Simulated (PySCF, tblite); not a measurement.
# C₅H₁₃AlGeS: geometry, infrared bands and NMR shifts

Wanted: the infrared bands and NMR shifts of C₅H₁₃AlGeS (`[AlH2][S][C@H]([CH2][GeH3])C1CC1`), by calculation.

Programs: tblite 0.8.0 and PySCF 2.14.0, with density-fitted response routines of our own. Each step states its level of theory. These are calculated values for one molecule in the gas phase, unless marked as measured. Atoms count from 0, in the outputs and in this text.

## 1. The molecule as given

21 atoms, charge 0, multiplicity 1; geometry from: force field or distance geometry start.

Bonds of the start (Å): Al0–S1 2.23, S1–C2 1.81, C2–C3 1.51, C3–Ge4 1.95, C2–C5 1.50, C5–C6 1.48, C6–C7 1.49, C7–C5 1.52, Al0–H8 1.61, Al0–H9 1.63, C2–H10 1.10, C3–H11 1.13, C3–H12 1.07, Ge4–H13 1.55, Ge4–H14 1.57, Ge4–H15 1.53, C5–H16 1.11, C6–H17 1.10, C6–H18 1.12, C7–H19 1.10, C7–H20 1.11.

## 2. Optimising the geometry with GFN2-xTB

The job: settings as JSON, then the geometry in Å.

```
{"job": {"kind": "relax", "xc": "GFN2-xTB", "basis": "xTB"}, "charge": 0, "multiplicity": 1}
Al    -1.321300     2.848100    -0.579800
S     -0.407600     1.496400     0.942600
C      0.191700    -0.090500     0.319300
C      1.344400     0.045600    -0.648200
Ge     2.809300     0.891100     0.324000
C     -0.878100    -0.933900    -0.308400
C     -2.073600    -1.417000     0.418300
C     -0.913800    -2.336600     0.265400
H     -2.313800     2.174300    -1.646400
H     -1.843900     4.281300    -0.013100
H      0.573700    -0.631200     1.199300
H      1.648300    -0.994100    -0.971200
H      1.097100     0.592200    -1.539700
H      2.887500     0.215300     1.715500
H      2.498100     2.421900     0.441500
H      4.162200     0.639000    -0.351000
H     -0.953700    -0.867700    -1.413800
H     -2.377600    -0.998500     1.390400
H     -2.941000    -1.649700    -0.252900
H     -0.888500    -3.157800    -0.466200
H     -0.308200    -2.511100     1.174000
```

Launch:

```bash
OMP_NUM_THREADS=1 python probes_run.py task.json out
```

One launch serves the whole session: the jobs run in the order shown.

Standard output:

```text
step      E/eV     max force
  0    -640.62268    1.809
  1    -640.82032    1.340
  2    -640.97304    1.055
  3    -641.06556    0.767
  4    -641.13472    0.573
  5    -641.18551    0.396
  6    -641.22190    0.363
  7    -641.23876    0.304
  8    -641.25021    0.244
  9    -641.25746    0.172
 10    -641.26248    0.164
 11    -641.26813    0.196
 12    -641.27688    0.257
 13    -641.28944    0.297
 14    -641.30355    0.308
 15    -641.31483    0.242
 16    -641.32339    0.210
 17    -641.33058    0.212
 18    -641.33638    0.174
 19    -641.34100    0.152
 20    -641.34451    0.127
 21    -641.34757    0.137
 22    -641.35070    0.144
 23    -641.35400    0.149
 24    -641.35716    0.156
 25    -641.35988    0.109
 26    -641.36218    0.119
 27    -641.36438    0.106
 28    -641.36673    0.129
 29    -641.36933    0.125
 30    -641.37214    0.096
 31    -641.37517    0.120
 32    -641.37871    0.124
 33    -641.38303    0.165
 34    -641.38796    0.177
 35    -641.39305    0.163
 36    -641.39844    0.168
 37    -641.40551    0.225
 38    -641.41494    0.234
 39    -641.42452    0.219
 40    -641.43107    0.140
 41    -641.43480    0.139
 42    -641.43785    0.132
 43    -641.44072    0.147
 44    -641.44306    0.140
 45    -641.44519    0.099
 46    -641.44720    0.080
 47    -641.44865    0.084
 48    -641.45084    0.101
 49    -641.45206    0.071
 50    -641.45278    0.053
 51    -641.45324    0.041
 52    -641.45362    0.040
 53    -641.45391    0.037
 54    -641.45415    0.040
 55    -641.45440    0.047
 56    -641.45464    0.035
 57    -641.45481    0.029
 58    -641.45491    0.021
 59    -641.45499    0.021
 60    -641.45509    0.025
 61    -641.45521    0.027
 62    -641.45534    0.027
 63    -641.45548    0.024
 64    -641.45565    0.026
 65    -641.45587    0.031
 66    -641.45613    0.035
 67    -641.45640    0.039
 68    -641.45668    0.038
 69    -641.45709    0.050
 70    -641.45783    0.088
 71    -641.45908    0.119
 72    -641.46069    0.110
 73    -641.46226    0.096
 74    -641.46354    0.083
 75    -641.46477    0.089
 76    -641.46720    0.156
 77    -641.47165    0.212
 78    -641.47679    0.251
 79    -641.47600    0.314
 80    -641.48518    0.116
 81    -641.48820    0.104
 82    -641.49093    0.100
 83    -641.49262    0.111
 84    -641.49536    0.129
 85    -641.49756    0.129
 86    -641.49903    0.132
 87    -641.50106    0.122
 88    -641.50325    0.119
 89    -641.50581    0.112
 90    -641.50842    0.109
 91    -641.51123    0.164
 92    -641.51337    0.140
 93    -641.51616    0.120
 94    -641.51880    0.118
 95    -641.52150    0.113
 96    -641.52406    0.120
 97    -641.52732    0.171
 98    -641.53073    0.161
 99    -641.53438    0.131
100    -641.53638    0.105
101    -641.53846    0.109
102    -641.54043    0.117
103    -641.54269    0.107
104    -641.54453    0.079
105    -641.54578    0.074
106    -641.54659    0.057
107    -641.54724    0.061
108    -641.54767    0.040
109    -641.54803    0.051
110    -641.54850    0.050
111    -641.54938    0.064
112    -641.55031    0.084
113    -641.55139    0.080
114    -641.55242    0.079
115    -641.55357    0.078
116    -641.55476    0.085
117    -641.55587    0.071
118    -641.55673    0.060
119    -641.55746    0.054
120    -641.55830    0.066
121    -641.55935    0.087
122    -641.56046    0.077
123    -641.56130    0.056
124    -641.56186    0.048
125    -641.56232    0.058
126    -641.56272    0.066
127    -641.56311    0.049
128    -641.56347    0.041
129    -641.56374    0.039
130    -641.56399    0.052
131    -641.56421    0.042
132    -641.56437    0.028
133    -641.56450    0.032
134    -641.56463    0.030
135    -641.56477    0.037
136    -641.56492    0.033
137    -641.56506    0.031
138    -641.56523    0.037
139    -641.56542    0.042
140    -641.56559    0.034
141    -641.56571    0.027
142    -641.56579    0.027
143    -641.56588    0.027
144    -641.56599    0.033
145    -641.56613    0.032
146    -641.56626    0.037
147    -641.56638    0.034
148    -641.56650    0.027
149    -641.56663    0.033
150    -641.56676    0.031
151    -641.56687    0.026
152    -641.56696    0.019
153    -641.56704    0.019
154    -641.56711    0.016
155    -641.56716    0.014
156    -641.56719    0.015
157    -641.56721    0.013
158    -641.56724    0.012
159    -641.56727    0.013
160    -641.56730    0.012
161    -641.56732    0.009
```

Step by step: (not every step is listed)

| step | energy from step 0 (eV) | largest force (eV/Å) |
| --- | --- | --- |
| 0 | 0.0000 | 1.8090 |
| 1 | -0.1976 | 1.3395 |
| 2 | -0.3504 | 1.0551 |
| 3 | -0.4429 | 0.7672 |
| 4 | -0.5120 | 0.5733 |
| 5 | -0.5628 | 0.3964 |
| 6 | -0.5992 | 0.3629 |
| 7 | -0.6161 | 0.3041 |
| 8 | -0.6275 | 0.2436 |
| 22 | -0.7280 | 0.1439 |
| 36 | -0.7758 | 0.1685 |
| 50 | -0.8301 | 0.0528 |
| 64 | -0.8330 | 0.0258 |
| 78 | -0.8541 | 0.2513 |
| 92 | -0.8907 | 0.1402 |
| 106 | -0.9239 | 0.0569 |
| 120 | -0.9356 | 0.0662 |
| 134 | -0.9420 | 0.0304 |
| 148 | -0.9438 | 0.0268 |
| 156 | -0.9445 | 0.0147 |
| 157 | -0.9445 | 0.0127 |
| 158 | -0.9446 | 0.0121 |
| 159 | -0.9446 | 0.0130 |
| 160 | -0.9446 | 0.0124 |
| 161 | -0.9446 | 0.0088 |

Distances of close pairs at the start and the end, largest changes first:

| bond | before (Å) | after (Å) | change (Å) |
| --- | --- | --- | --- |
| Al0–H9 | 1.627 | 1.541 | -0.087 |
| Ge4–H14 | 1.567 | 1.490 | -0.076 |
| Al0–H8 | 1.605 | 1.541 | -0.065 |
| Ge4–H13 | 1.549 | 1.491 | -0.058 |
| S1–C2 | 1.807 | 1.860 | +0.053 |
| C6–H18 | 1.121 | 1.079 | -0.043 |
| Al0–S1 | 2.232 | 2.191 | -0.040 |
| C3–H11 | 1.130 | 1.094 | -0.036 |

The end geometry stands in the next job.

## 3. Infrared spectrum with GFN2-xTB

The job: settings as JSON, then the geometry in Å.

```
{"job": {"kind": "ir", "xc": "GFN2-xTB", "basis": "xTB"}, "charge": 0, "multiplicity": 1}
Al    -0.899675     2.404916    -0.668205
S     -0.600946     1.445991     1.279192
C      0.046744    -0.120330     0.512654
C      1.162326     0.189774    -0.464806
Ge     2.613698     1.245808     0.364832
C     -1.072592    -0.885536    -0.135130
C     -2.015932    -1.694988     0.700603
C     -1.019204    -2.385194    -0.178359
H     -2.128110     2.065712    -1.533833
H      0.088965     3.471914    -1.175793
H      0.442881    -0.681596     1.364467
H      1.546234    -0.746699    -0.880534
H      0.741426     0.760312    -1.313381
H      2.786627     0.824410     1.784362
H      2.348880     2.710800     0.302630
H      3.892538     0.967351    -0.366296
H     -1.484479    -0.369412    -1.003581
H     -1.852756    -1.707109     1.767485
H     -3.057098    -1.719578     0.419838
H     -1.371544    -2.886924    -1.066689
H     -0.176905    -2.872679     0.290073
```

Standard output:

```text
mode    cm-1     km/mol
  1      35.1      2.11
  2      62.7      0.27
  3      76.1      0.94
  4     100.4      2.45
  5     125.0      0.33
  6     146.5      0.77
  7     159.8      2.23
  8     195.0      2.90
  9     252.5      0.40
 10     306.1      0.94
 11     370.8      1.53
 12     406.8      0.33
 13     423.2     92.14
 14     480.5     57.48
 15     506.1     27.50
 16     531.3    188.02
 17     540.4     71.54
 18     643.4     43.79
 19     667.0     18.69
 20     758.7    418.99
 21     769.7    433.15
 22     789.5     27.89
 23     800.9     43.16
 24     844.6     87.01
 25     856.0     92.69
 26     862.6      5.01
 27     890.0      5.42
 28     988.7      2.65
 29    1006.5      9.08
 30    1051.2      7.17
 31    1070.5      1.18
 32    1078.0      0.54
 33    1087.7      1.35
 34    1104.7     17.35
 35    1125.6      8.05
 36    1149.7      0.01
 37    1205.3     13.82
 38    1215.3      5.25
 39    1245.7      6.09
 40    1276.2      2.88
 41    1388.2      0.74
 42    1436.8      1.06
 43    1437.5      1.24
 44    1487.7      1.37
 45    1795.6    248.51
 46    1798.0    378.59
 47    1995.6    177.77
 48    2082.9    403.06
 49    2110.4    314.06
 50    2781.2    130.22
 51    2926.2     25.15
 52    2932.1     10.88
 53    2949.6     65.09
 54    3085.5     18.73
 55    3093.4      4.56
 56    3097.1     17.81
 57    3114.0     37.54
```

The strongest bands and the atoms that carry them (share of the mass-weighted mode):

| cm⁻¹ | km/mol | atoms |
| --- | --- | --- |
| 531 | 188.0 | H13 20 %, H9 17 %, H15 16 %, H8 15 % |
| 759 | 419.0 | H14 25 %, H13 25 %, H15 25 % |
| 770 | 433.1 | H8 35 %, H9 35 % |
| 1796 | 248.5 | H9 94 % |
| 1798 | 378.6 | H8 93 % |
| 1996 | 177.8 | H15 66 %, H13 17 %, H14 17 % |
| 2083 | 403.1 | H14 38 %, H15 33 %, H13 28 % |
| 2110 | 314.1 | H13 54 %, H14 44 % |

## 4. Shielding tensors: PBE0/pcSseg-1

Same as in step 3 but for these lines:

```diff
@@ -1,2 +1,2 @@
-{"job": {"kind": "ir", "xc": "GFN2-xTB", "basis": "xTB"}, "charge": 0, "multiplicity": 1}
+{"job": {"kind": "nmr", "xc": "PBE0", "basis": "pcSseg-1"}, "charge": 0, "multiplicity": 1}
 Al    -0.899675     2.404916    -0.668205
```

With the program's defaults for keys left out, this is: GIAO PBE0/pcSseg-1 NMR shielding, non-relativistic, gas phase.

Standard output:

```text
coarse grid: 78120 points
cycle   1  E = -2914.8392895165  dE =  1.592e-01  |g| = 9.055e-01  |ddm| = 4.236e+00
cycle   2  E = -2914.8279956783  dE =  1.129e-02  |g| = 8.936e-01  |ddm| = 1.155e+00
cycle   3  E = -2914.9175486852  dE = -8.955e-02  |g| = 7.961e-02  |ddm| = 6.735e-01
cycle   4  E = -2914.9185169826  dE = -9.683e-04  |g| = 1.802e-02  |ddm| = 9.583e-02
cycle   5  E = -2914.9185928555  dE = -7.587e-05  |g| = 8.008e-03  |ddm| = 3.420e-02
cycle   6  E = -2914.9186087422  dE = -1.589e-05  |g| = 1.672e-03  |ddm| = 1.050e-02
cycle   7  E = -2914.9186093653  dE = -6.231e-07  |g| = 5.454e-04  |ddm| = 2.270e-03
final grid: 162552 points
cycle   8  E = -2914.9185821648  dE = -1.043e-07  |g| = 7.322e-04  |ddm| = 3.725e-03
cycle   9  E = -2914.9185820368  dE =  1.280e-07  |g| = 1.031e-03  |ddm| = 1.841e-03
cycle  10  E = -2914.9185822936  dE = -2.568e-07  |g| = 9.439e-05  |ddm| = 1.123e-03
cycle  11  E = -2914.9185822960  dE = -2.350e-09  |g| = 1.209e-05  |ddm| = 1.242e-04
cycle  12  E = -2914.9185822960  dE = -2.774e-11  |g| = 4.592e-06  |ddm| = 2.251e-05
converged SCF energy = -2914.9185822960

GIAO shielding tensors (ppm)
atom      isotropic    diamagn.    paramagn.     s11        s22        s33       span
  0 Al     276.038     795.756    -519.718    223.917    239.686    364.510    140.593
  1 S      585.606    1060.193    -474.588    409.331    495.155    852.331    443.000
  2 C      125.831     250.031    -124.200    106.967    127.007    143.520     36.554
  3 C      149.674     252.190    -102.515    134.883    136.616    177.524     42.641
  4 Ge    1562.819    2754.731   -1191.912   1481.392   1544.823   1662.242    180.850
  5 C      155.098     248.508     -93.410    120.154    140.038    205.102     84.947
  6 C      177.329     254.799     -77.470    147.567    175.572    208.848     61.281
  7 C      175.298     253.565     -78.267    147.064    174.749    204.083     57.019
  8 H       25.781      29.937      -4.156     22.624     24.384     30.336      7.713
  9 H       25.996      29.701      -3.705     22.403     25.109     30.477      8.074
 10 H       29.688      34.779      -5.091     25.792     30.660     32.611      6.819
 11 H       29.417      32.636      -3.219     22.549     29.888     35.814     13.265
 12 H       31.459      34.097      -2.638     28.858     31.295     34.225      5.367
 13 H       28.069      29.379      -1.310     20.890     24.303     39.014     18.124
 14 H       27.375      29.174      -1.800     20.051     23.896     38.176     18.125
 15 H       28.059      28.703      -0.644     21.143     22.231     40.801     19.658
 16 H       30.356      33.293      -2.938     23.796     30.232     37.040     13.244
 17 H       31.173      32.181      -1.008     25.879     28.865     38.776     12.897
 18 H       30.829      30.813       0.016     25.505     26.116     40.866     15.361
 19 H       30.951      30.770       0.181     25.469     26.205     41.180     15.711
 20 H       31.378      32.118      -0.739     26.000     29.120     39.015     13.015
```

It took 1.8 min on 1 thread of Arm Neoverse V1, shared host; peak memory 1.1 GiB.

Shifts follow as δ = σ(reference) − σ, with reference shieldings (ppm) from runs at the same level and on the same kind of geometry: ¹H TMS 31.72, ¹³C TMS 186.9, ³³S CS2 504, ⁷³Ge GeMe4 1331, ²⁷Al AlH4- 490.0. The references are single molecules in the gas phase. Shifts against hydride references such as AlH4− lie on their own scale. Atoms listed in one row are averaged.

| atoms | environment | σ (ppm) | δ (ppm) |
| --- | --- | --- | --- |
| C2 | sp3 CH bonded to S | 125.8 | 61.1 |
| C3 | sp3 CH2 bonded to Ge | 149.7 | 37.3 |
| C5 | three-membered-ring carbon | 155.1 | 31.8 |
| C7 | three-membered-ring carbon | 175.3 | 11.6 |
| C6 | three-membered-ring carbon | 177.3 | 9.6 |
| H8, H9 | hydrogen on an aluminium bonded to S | 25.89 | 5.83 |
| H13, H14, H15 | hydrogen on a germanium bonded to C | 27.83 | 3.88 |
| H11 | hydrogen on an sp3 CH2 bonded to Ge | 29.42 | 2.30 |
| H10 | hydrogen on an sp3 CH bonded to S | 29.69 | 2.03 |
| H16 | hydrogen on a three-membered-ring carbon | 30.36 | 1.36 |
| H18 | hydrogen on a three-membered-ring carbon | 30.83 | 0.89 |
| H19 | hydrogen on a three-membered-ring carbon | 30.95 | 0.77 |
| H17 | hydrogen on a three-membered-ring carbon | 31.17 | 0.54 |
| H20 | hydrogen on a three-membered-ring carbon | 31.38 | 0.34 |
| H12 | hydrogen on an sp3 CH2 bonded to Ge | 31.46 | 0.26 |
| Al0 | aluminium bonded to S, 2 H | 276.0 | 213.9 |
| S1 | sulfur bonded to C, Al | 586 | -82 |
| Ge4 | germanium bonded to C, 3 H | 1563 | -232 |

Charges from the same density, by scheme (e):

| atoms | Mulliken | IAO | Hirshfeld | ESP fit |
| --- | --- | --- | --- | --- |
| Al0 | 0.72 | 0.67 | 0.45 | 1.00 |
| S1 | -0.27 | -0.29 | -0.16 | -0.38 |
| C2 | -0.38 | -0.15 | -0.02 | -0.36 |
| C3 | -0.45 | -0.48 | -0.14 | -0.30 |
| Ge4 | 0.28 | 0.48 | 0.29 | 0.28 |
| C5 | -0.22 | -0.13 | -0.05 | -0.21 |
| C6 | -0.16 | -0.29 | -0.09 | -0.50 |
| C7 | -0.18 | -0.30 | -0.09 | -0.18 |

Mayer bond orders: Al0–S1 0.91, S1–C2 1.04, C2–C3 0.97, C3–Ge4 0.88, C2–C5 0.94, C5–C6 0.96, C6–C7 0.98, C7–C5 0.95.

Ring of atoms C5, C6, C7: NICS(0) -42.2, NICS(1) -8.4, NICS(1)zz -21.0 ppm (means of both faces).

In rings of three or four atoms NICS is ruled by the nearby σ bonds, so it says little on aromaticity.

## 5. Outcome

```
                                                              quantity                                                           value
                             strongest single infrared mode (GFN2-xTB)                                            770 cm⁻¹, 433 km/mol
                                          zero-point energy (GFN2-xTB)                                                   95.4 kcal/mol
                                ¹³C shifts against TMS (PBE0/pcSseg-1)                                 61.1, 37.3, 31.8, 11.6, 9.6 ppm
¹H shifts against TMS (PBE0/pcSseg-1, means over atoms taken as alike)  5.83, 3.88, 2.30, 2.03, 1.36, 0.89, 0.77, 0.54, 0.34, 0.26 ppm
                             ²⁷Al shifts against AlH4- (PBE0/pcSseg-1)                                                       213.9 ppm
                                ³³S shifts against CS2 (PBE0/pcSseg-1)                                                         -82 ppm
                             ⁷³Ge shifts against GeMe4 (PBE0/pcSseg-1)                                                        -232 ppm
```

**Reading.** The optimisation took 161 steps and gained 0.945 eV; among the close pairs (by a distance rule), Al0–H9 changed most, from 1.627 to 1.541 Å. All 57 modes are real, so the xTB geometry is a minimum. GFN2-xTB is a fitted tight-binding method: band positions and strengths are rough. Its intensities can rank the bands wrongly. At PBE0/pcSseg-1: The widest tensor belongs to S1: span 443 ppm, with a paramagnetic part of -475 ppm. Spin-orbit coupling is left out, which matters for shieldings and couplings at and beside the heavy atoms.
